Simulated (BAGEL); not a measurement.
# doublet C2H8GaN+: levels of theory compared

Aim: a comparison of 5 runs (UHF/STO-3G, UHF/3-21G, ROHF/6-31G*, UHF/6-31G*, ROHF/cc-pVDZ) of doublet C2H8GaN+. 

The results are computed with BAGEL 1.2.2.

## Step 1: The system as given

C2H8GaN+: 12 atoms, total charge +1, spin state doublet. As SMILES of the parent species, `[CH3][Ga]([CH3])[NH2]`. The shape is that of a PBE0-D4/def2-TZVP optimisation. This is one conformer, not always the lowest. That shape belongs to the parent species and isn't relaxed for this state.

Bond lengths: C1–Ga2 1.967 Å, Ga2–C3 1.967 Å, Ga2–N4 1.824 Å, C1–H5 1.091 Å, C1–H6 1.093 Å, C1–H7 1.093 Å, C3–H8 1.093 Å, C3–H9 1.091 Å, C3–H10 1.093 Å, N4–H11 1.006 Å, N4–H12 1.006 Å. Some angles: C1–Ga2–C3 126.1°, C1–Ga2–N4 117.0°, C3–Ga2–N4 117.0°, Ga2–C1–H5 111.8°, Ga2–C1–H6 110.6°, Ga2–C1–H7 110.6°, Ga2–C3–H8 110.6°, Ga2–C3–H9 111.7°, Ga2–C3–H10 110.6°, Ga2–N4–H11 124.2°.

## Step 2: The energy at UHF/STO-3G (density fitting with cc-pvqz-jkfit) (run 1)

hf.json

```json
{ "bagel": [

{
  "title": "molecule",
  "basis": "sto-3g",
  "df_basis": "cc-pvqz-jkfit",
  "angstrom": true,
  "geometry": [
    { "atom": "C", "xyz": [   -0.496600,    1.795100,   -0.383100 ] },
    { "atom": "Ga", "xyz": [   -0.078800,   -0.097900,   -0.052000 ] },
    { "atom": "C", "xyz": [    1.442300,   -0.783000,    0.989400 ] },
    { "atom": "N", "xyz": [   -1.206800,   -1.333200,   -0.779100 ] },
    { "atom": "H", "xyz": [   -1.389900,    1.910300,   -0.999000 ] },
    { "atom": "H", "xyz": [   -0.659300,    2.323300,    0.559900 ] },
    { "atom": "H", "xyz": [    0.336100,    2.290100,   -0.889200 ] },
    { "atom": "H", "xyz": [    1.414300,   -0.397200,    2.011600 ] },
    { "atom": "H", "xyz": [    1.443400,   -1.873300,    1.034100 ] },
    { "atom": "H", "xyz": [    2.387700,   -0.456700,    0.548400 ] },
    { "atom": "H", "xyz": [   -2.017200,   -1.104900,   -1.329400 ] },
    { "atom": "H", "xyz": [   -1.098200,   -2.328000,   -0.677500 ] }
  ]
},
{ "title": "uhf", "charge": 1, "nopen": 1 },
{ "title": "print", "file": "orbitals.molden", "orbitals": true }

]}
```

Run with:

```
$ BAGEL_NUM_THREADS=1 BAGEL hf.json > hf.out
```

Output:

```text
* using 1 threads per process

  ===============================================================
  ===============================================================

  *** Geometry ***

  { "atom" : "C", "xyz" : [     -0.938438,      3.392247,     -0.723954 ] },
  { "atom" : "Ga", "xyz" : [     -0.148910,     -0.185004,     -0.098266 ] },
  { "atom" : "C", "xyz" : [      2.725552,     -1.479656,      1.869695 ] },
  { "atom" : "N", "xyz" : [     -2.280521,     -2.519383,     -1.472286 ] },
  { "atom" : "H", "xyz" : [     -2.626530,      3.609944,     -1.887836 ] },
  { "atom" : "H", "xyz" : [     -1.245896,      4.390401,      1.058058 ] },
[... 4 lines of this table left out ...]
  { "atom" : "H", "xyz" : [     -3.811956,     -2.087958,     -2.512202 ] },
  { "atom" : "H", "xyz" : [     -2.075297,     -4.399282,     -1.280289 ] },

  Number of auxiliary basis functions:      944

  Since a DF basis is specified, we compute 2- and 3-index integrals:
    o Being stored without compression. Storage requirement is 0.013 GB

  Number of basis functions:       41
  Number of electrons      :       58

    * METHOD: MOLECULE                             0.98

  *** Open-shell HF ***

  === Nuclear Repulsion ===
   277.3089924280

      * DIIS with orbital gradients will be used.

  === UHF iteration (sto-3g) ===
      0      -2033.86756248          0.03314362           0.16
      1      -2034.02386536          0.01296563           0.17
      2      -2034.04676003          0.00668866           0.16
      3      -2034.05345662          0.00198876           0.16
      4      -2034.05520764          0.00054404           0.16
      5      -2034.05530600          0.00016818           0.19
[... 77 lines of this table left out ...]
     83      -2034.05532294          0.00000001           0.16
     84      -2034.05532294          0.00000001           0.16
    * SCF iteration converged.

    * S^2 (UHF) is 0.7511

    * Permanent dipole moment:
           (    0.241403,     0.263380,     0.153605) a.u.

    * METHOD: UHF                                 14.06

    * METHOD: PRINT                                0.00

  ===============================================================
```

Run time: 16 s. Hardware: 1 thread of Intel Xeon Platinum 8375C at 2.90GHz (Ice Lake), shared host; peak memory 0.12 GiB.

## Step 3: A single-point energy at UHF/3-21G (density fitting with cc-pvqz-jkfit) (run 2)

hf.json

```json
{ "bagel" : [

{
  "title" : "molecule",
  "basis" : "3-21g",
  "df_basis" : "cc-pvqz-jkfit",
  "angstrom" : true,
  "geometry" : [
    { "atom" : "C", "xyz" : [      -0.496600,       1.795100,      -0.383100 ] },
    { "atom" : "Ga", "xyz" : [      -0.078800,      -0.097900,      -0.052000 ] },
    { "atom" : "C", "xyz" : [       1.442300,      -0.783000,       0.989400 ] },
    { "atom" : "N", "xyz" : [      -1.206800,      -1.333200,      -0.779100 ] },
    { "atom" : "H", "xyz" : [      -1.389900,       1.910300,      -0.999000 ] },
    { "atom" : "H", "xyz" : [      -0.659300,       2.323300,       0.559900 ] },
    { "atom" : "H", "xyz" : [       0.336100,       2.290100,      -0.889200 ] },
    { "atom" : "H", "xyz" : [       1.414300,      -0.397200,       2.011600 ] },
    { "atom" : "H", "xyz" : [       1.443400,      -1.873300,       1.034100 ] },
    { "atom" : "H", "xyz" : [       2.387700,      -0.456700,       0.548400 ] },
    { "atom" : "H", "xyz" : [      -2.017200,      -1.104900,      -1.329400 ] },
    { "atom" : "H", "xyz" : [      -1.098200,      -2.328000,      -0.677500 ] }
  ]
},

{
  "title" : "uhf",
  "charge" : 1,
  "nopen" : 1
},

{
  "title" : "print",
  "file" : "orbitals.molden",
  "orbitals" : true
}

]}
```

Run with:

```
$ BAGEL_NUM_THREADS=1 BAGEL hf.json > hf.out
```

Output:

```text
* using 1 threads per process

  ===============================================================
  ===============================================================

  *** Geometry ***

  { "atom" : "C", "xyz" : [     -0.938438,      3.392247,     -0.723954 ] },
  { "atom" : "Ga", "xyz" : [     -0.148910,     -0.185004,     -0.098266 ] },
  { "atom" : "C", "xyz" : [      2.725552,     -1.479656,      1.869695 ] },
  { "atom" : "N", "xyz" : [     -2.280521,     -2.519383,     -1.472286 ] },
  { "atom" : "H", "xyz" : [     -2.626530,      3.609944,     -1.887836 ] },
  { "atom" : "H", "xyz" : [     -1.245896,      4.390401,      1.058058 ] },
[... 4 lines of this table left out ...]
  { "atom" : "H", "xyz" : [     -3.811956,     -2.087958,     -2.512202 ] },
  { "atom" : "H", "xyz" : [     -2.075297,     -4.399282,     -1.280289 ] },

  Number of auxiliary basis functions:      944

  Since a DF basis is specified, we compute 2- and 3-index integrals:
    o Being stored without compression. Storage requirement is 0.032 GB

  Number of basis functions:       65
  Number of electrons      :       58

    * METHOD: MOLECULE                             1.00

  *** Open-shell HF ***

  === Nuclear Repulsion ===
   277.3089924280

      * DIIS with orbital gradients will be used.

  === UHF iteration (3-21g) ===
      0      -2047.51204421          0.04203315           0.29
      1      -2047.62511401          0.02449305           0.27
      2      -2047.65324074          0.01566882           0.29
      3      -2047.67000684          0.00080292           0.28
      4      -2047.67060890          0.00027619           0.27
      5      -2047.67074734          0.00013982           0.28
[... 13 lines of this table left out ...]
     19      -2047.67082884          0.00000001           0.27
     20      -2047.67082884          0.00000001           0.28
    * SCF iteration converged.

    * S^2 (UHF) is 0.8159

    * Permanent dipole moment:
           (   -0.499687,    -0.549813,    -0.324370) a.u.

    * METHOD: UHF                                  6.08

    * METHOD: PRINT                                0.01

  ===============================================================
```

Wall time 7.8 s (1 thread of Intel Xeon Platinum 8375C at 2.90GHz (Ice Lake), shared host); peak memory 0.18 GiB.

Run 3 isn't shown in full; the table further down has it.

## Step 4: A single-point energy at UHF/6-31G(d) (density fitting with cc-pvqz-jkfit, spherical functions) (run 4)

input.json

```json
{ "bagel": [

{
  "title": "molecule",
  "basis": "6-31gs.json",
  "df_basis": "cc-pvqz-jkfit",
  "angstrom": true,
  "geometry": [
    { "atom": "C", "xyz": [   -0.496600,    1.795100,   -0.383100 ] },
    { "atom": "Ga", "xyz": [   -0.078800,   -0.097900,   -0.052000 ] },
    { "atom": "C", "xyz": [    1.442300,   -0.783000,    0.989400 ] },
    { "atom": "N", "xyz": [   -1.206800,   -1.333200,   -0.779100 ] },
    { "atom": "H", "xyz": [   -1.389900,    1.910300,   -0.999000 ] },
    { "atom": "H", "xyz": [   -0.659300,    2.323300,    0.559900 ] },
    { "atom": "H", "xyz": [    0.336100,    2.290100,   -0.889200 ] },
    { "atom": "H", "xyz": [    1.414300,   -0.397200,    2.011600 ] },
    { "atom": "H", "xyz": [    1.443400,   -1.873300,    1.034100 ] },
    { "atom": "H", "xyz": [    2.387700,   -0.456700,    0.548400 ] },
    { "atom": "H", "xyz": [   -2.017200,   -1.104900,   -1.329400 ] },
    { "atom": "H", "xyz": [   -1.098200,   -2.328000,   -0.677500 ] }
  ]
},
{ "title": "uhf", "charge": 1, "nopen": 1 },
{ "title": "print", "file": "orbitals.molden", "orbitals": true }

]}
```

The basis set 6-31G* is read from a file made from the Basis Set Exchange's data (not shown).

Run with:

```
$ BAGEL_NUM_THREADS=1 BAGEL input.json > input.out
```

Output:

```text
* using 1 threads per process

  ===============================================================
  ===============================================================

  *** Geometry ***

  { "atom" : "C", "xyz" : [     -0.938438,      3.392247,     -0.723954 ] },
  { "atom" : "Ga", "xyz" : [     -0.148910,     -0.185004,     -0.098266 ] },
  { "atom" : "C", "xyz" : [      2.725552,     -1.479656,      1.869695 ] },
  { "atom" : "N", "xyz" : [     -2.280521,     -2.519383,     -1.472286 ] },
  { "atom" : "H", "xyz" : [     -2.626530,      3.609944,     -1.887836 ] },
  { "atom" : "H", "xyz" : [     -1.245896,      4.390401,      1.058058 ] },
[... 4 lines of this table left out ...]
  { "atom" : "H", "xyz" : [     -3.811956,     -2.087958,     -2.512202 ] },
  { "atom" : "H", "xyz" : [     -2.075297,     -4.399282,     -1.280289 ] },

  Number of auxiliary basis functions:      944

  Since a DF basis is specified, we compute 2- and 3-index integrals:
    o Being stored without compression. Storage requirement is 0.061 GB

  Number of basis functions:       90
  Number of electrons      :       58

    * METHOD: MOLECULE                             1.20

  *** Open-shell HF ***

  === Nuclear Repulsion ===
   277.3089924280

      * DIIS with orbital gradients will be used.

  === UHF iteration (6-31gs.json) ===
      0      -2057.26124933          0.03564629           0.39
      1      -2057.40755552          0.02388560           0.40
      2      -2057.45149888          0.01639247           0.39
      3      -2057.48731594          0.00109642           0.39
      4      -2057.48809563          0.00053392           0.38
      5      -2057.48830612          0.00016918           0.40
[... 15 lines of this table left out ...]
     21      -2057.48843062          0.00000001           0.37
     22      -2057.48843062          0.00000001           0.38
    * SCF iteration converged.

    * S^2 (UHF) is 0.8226

    * Permanent dipole moment:
           (   -0.536076,    -0.589365,    -0.347349) a.u.

    * METHOD: UHF                                  9.24

    * METHOD: PRINT                                0.01

  ===============================================================
```

It took 11 s on 1 thread of Intel Xeon Platinum 8375C at 2.90GHz (Ice Lake), shared host; peak memory 0.24 GiB.

## Step 5: The energy at ROHF/cc-pVDZ (density fitting with cc-pvqz-jkfit) (run 5)

job.json

```json
{ "bagel" : [

{
  "title" : "molecule",
  "basis" : "cc-pvdz.json",
  "df_basis" : "cc-pvqz-jkfit",
  "angstrom" : true,
  "geometry" : [
    { "atom" : "C", "xyz" : [      -0.496600,       1.795100,      -0.383100 ] },
    { "atom" : "Ga", "xyz" : [      -0.078800,      -0.097900,      -0.052000 ] },
    { "atom" : "C", "xyz" : [       1.442300,      -0.783000,       0.989400 ] },
    { "atom" : "N", "xyz" : [      -1.206800,      -1.333200,      -0.779100 ] },
    { "atom" : "H", "xyz" : [      -1.389900,       1.910300,      -0.999000 ] },
    { "atom" : "H", "xyz" : [      -0.659300,       2.323300,       0.559900 ] },
    { "atom" : "H", "xyz" : [       0.336100,       2.290100,      -0.889200 ] },
    { "atom" : "H", "xyz" : [       1.414300,      -0.397200,       2.011600 ] },
    { "atom" : "H", "xyz" : [       1.443400,      -1.873300,       1.034100 ] },
    { "atom" : "H", "xyz" : [       2.387700,      -0.456700,       0.548400 ] },
    { "atom" : "H", "xyz" : [      -2.017200,      -1.104900,      -1.329400 ] },
    { "atom" : "H", "xyz" : [      -1.098200,      -2.328000,      -0.677500 ] }
  ]
},

{
  "title" : "rohf",
  "charge" : 1,
  "nopen" : 1
},

{
  "title" : "print",
  "file" : "orbitals.molden",
  "orbitals" : true
}

]}
```

The basis set cc-pVDZ is read from a file made from the Basis Set Exchange's data (not shown).

Run with:

```
$ BAGEL_NUM_THREADS=1 BAGEL job.json > job.out
```

Output:

```text
* using 1 threads per process

  ===============================================================
  ===============================================================

  *** Geometry ***

  { "atom" : "C", "xyz" : [     -0.938438,      3.392247,     -0.723954 ] },
  { "atom" : "Ga", "xyz" : [     -0.148910,     -0.185004,     -0.098266 ] },
  { "atom" : "C", "xyz" : [      2.725552,     -1.479656,      1.869695 ] },
  { "atom" : "N", "xyz" : [     -2.280521,     -2.519383,     -1.472286 ] },
  { "atom" : "H", "xyz" : [     -2.626530,      3.609944,     -1.887836 ] },
  { "atom" : "H", "xyz" : [     -1.245896,      4.390401,      1.058058 ] },
[... 4 lines of this table left out ...]
  { "atom" : "H", "xyz" : [     -3.811956,     -2.087958,     -2.512202 ] },
  { "atom" : "H", "xyz" : [     -2.075297,     -4.399282,     -1.280289 ] },

  Number of auxiliary basis functions:      944

  Since a DF basis is specified, we compute 2- and 3-index integrals:
    o Being stored without compression. Storage requirement is 0.090 GB

  Number of basis functions:      109
  Number of electrons      :       58

    * METHOD: MOLECULE                             1.28

  *** Open-shell HF ***

  === Nuclear Repulsion ===
   277.3089924280

      * DIIS with orbital gradients will be used.

  === ROHF iteration (cc-pvdz.json) ===
      0      -2057.48909170          0.02786168           0.52
      1      -2057.66167806          0.01940326           0.54
      2      -2057.70989487          0.01141887           0.50
      3      -2057.74402668          0.00116433           0.52
      4      -2057.74439452          0.00027536           0.50
      5      -2057.74440626          0.00004822           0.50
[... 15 lines of this table left out ...]
     21      -2057.74441238          0.00000002           0.51
     22      -2057.74441238          0.00000001           0.49
    * SCF iteration converged.

    * S^2 (ROHF) is 0.7500

    * Permanent dipole moment:
           (   -0.568197,    -0.622297,    -0.367796) a.u.

    * METHOD: ROHF                                12.20

    * METHOD: PRINT                                0.02

  ===============================================================
```

Wall time 14 s (1 thread of Intel Xeon Platinum 8375C at 2.90GHz (Ice Lake), shared host); peak memory 0.3 GiB.

## Step 6: Overview of the runs

```tsv
run	level	energy (Eh)	⟨S²⟩	wall time
1	UHF/STO-3G (density fitting with cc-pvqz-jkfit)	-2034.055323	0.751	16 s
2	UHF/3-21G (density fitting with cc-pvqz-jkfit)	-2047.670829	0.816	7.8 s
3	ROHF/6-31G* (density fitting with cc-pvqz-jkfit, spherical functions)	-2057.475111	0.750	14 s
4	UHF/6-31G* (density fitting with cc-pvqz-jkfit, spherical functions)	-2057.488431	0.823	11 s
5	ROHF/cc-pVDZ (density fitting with cc-pvqz-jkfit)	-2057.744412	0.750	14 s
```

## Step 7: Summary of results

| quantity | value |
| --- | --- |
| run 5: total energy | -2057.74441 Eh |
| run 5: ⟨S²⟩ | 0.750 |

In words: In run 1 the basis is minimal, so dipoles, gaps and forces are rough. All runs together took 62 s, the longest 16 s.
